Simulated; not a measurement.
# NaFeO2: the cost of one run

Computed with an electronic-structure code (DFT PBE+U (U_eff = 4 eV on Fe 3d), scalar-relativistic, plane waves, PAW, unless a step's input says otherwise).

The COD entry's cell or inner coordinates are ideal or old and differ from later refinements, so a difference from it is no clean test against experiment.

## (1) Starting point

The structure is monoclinic, space group C2/m (No. 12). The conventional cell has a = 5.340 Å, b = 3.063 Å, c = 5.696 Å, α = 90.00°, β = 108.22°, γ = 90.00°. Around Na (site symmetry 2/m) lie 6 O at 2.40 Å. Fe (site symmetry 2/m) has 6 O at 2.08 to 2.09 Å as nearest neighbours. O (site symmetry m) is surrounded by 3 Fe at 2.08 to 2.09 Å and 3 Na at 2.40 Å.

Cell or atoms stand a little off a more symmetric structure (R-3m at a tolerance of 0.3 Å), so results at this geometry aren't those of that ideal crystal.

Coordinates:

```cif
data_structure
_symmetry_space_group_name_H-M 'C2/m'
_symmetry_Int_Tables_number 12
_cell_length_a 5.3397
_cell_length_b 3.0626
_cell_length_c 5.6958
_cell_angle_alpha 90.000
_cell_angle_beta 108.216
_cell_angle_gamma 90.000
_cell_volume 88.48
loop_
_atom_site_label
_atom_site_type_symbol
_atom_site_symmetry_multiplicity
_atom_site_Wyckoff_symbol
_atom_site_fract_x
_atom_site_fract_y
_atom_site_fract_z
_atom_site_occupancy
Na1 Na 2 a 0.00000 0.00000 0.00000 1
Fe1 Fe 2 d 0.50000 0.00000 0.50000 1
O1 O 4 i 0.26644 0.50000 0.29899 1
```

This cell comes from an earlier session at PBE+U (U_eff = 4 eV on Fe 3d): 11.060 Å³/atom at -0.01 GPa, on a 8×8×4 mesh. The large moments point both ways and cancel.

## (2) Field gradients and densities at the nuclei

Contents of input.yaml:

```yaml
crystal:
  lattice:
    - [1.5312917291, 0.8896485257, 5.4103668507]
    - [-1.5312917291, 0.8896485257, 5.4103668507]
    - [0.0, -5.3396643949, 0.0002894249]
  atoms:
    - { symbol: Na, position: [-2.0e-10, -2.0e-10, 4.0e-10] }
    - { symbol: Fe, position: [0.75, 0.75, 0.25], spin: 4.34 }
    - { symbol: O, position: [1.1494948649, 1.1494948649, 0.3830545113] }
    - { symbol: O, position: [0.3505051351, 0.3505051351, 0.1169454887] }
    - { symbol: Na, position: [0.5000000002, 0.5000000002, 0.4999999996] }
    - { symbol: Fe, position: [1.25, 1.25, 0.75], spin: -4.34 }
    - { symbol: O, position: [1.6494948651, 1.6494948651, 0.8830545125] }
    - { symbol: O, position: [0.8505051349, 0.8505051349, 0.6169454875] }
basis:
  ecutwfc: 420
  ecutrho_ratio: 4
kpoints:
  mp_grid: { grid: [8, 8, 4] }
hamiltonian:
  xc: pbe
  hubbard: { sites: [{ species: Fe, l: d, u_eff: 4.0 }] }
scf:
  occupations: { method: gaussian, width: 0.05 }
  lower_state_search: "off"
output:
  forces: true
  stress: true
  eigenvalues: true
  populations: true
  hubbard: { sites: [{ species: Fe, l: d }] }
  efg:
    contact_densities: true
    quadrupole_moments_barn: { Na: 0.104, Fe: 0.16, O: -0.02558 }
magnetization:
  spin_polarized: true
checkpoint:
  read: start.run
  write: ck
  compress: false
  write_wavefunctions: false
  write_every: 100000
```

start.run is the folder with the converged state of an earlier run on this cell.

The run is started by

```bash
> dft run input.yaml --threads 4 --pin off --max-ram 10240MiB --backend cpu --events-out ev --progress --plain --runs-dir out
```

What time and memory should one allow on 4 threads of Arm Neoverse V2, shared host?

About 9 s, with a peak of 0.94 GiB.
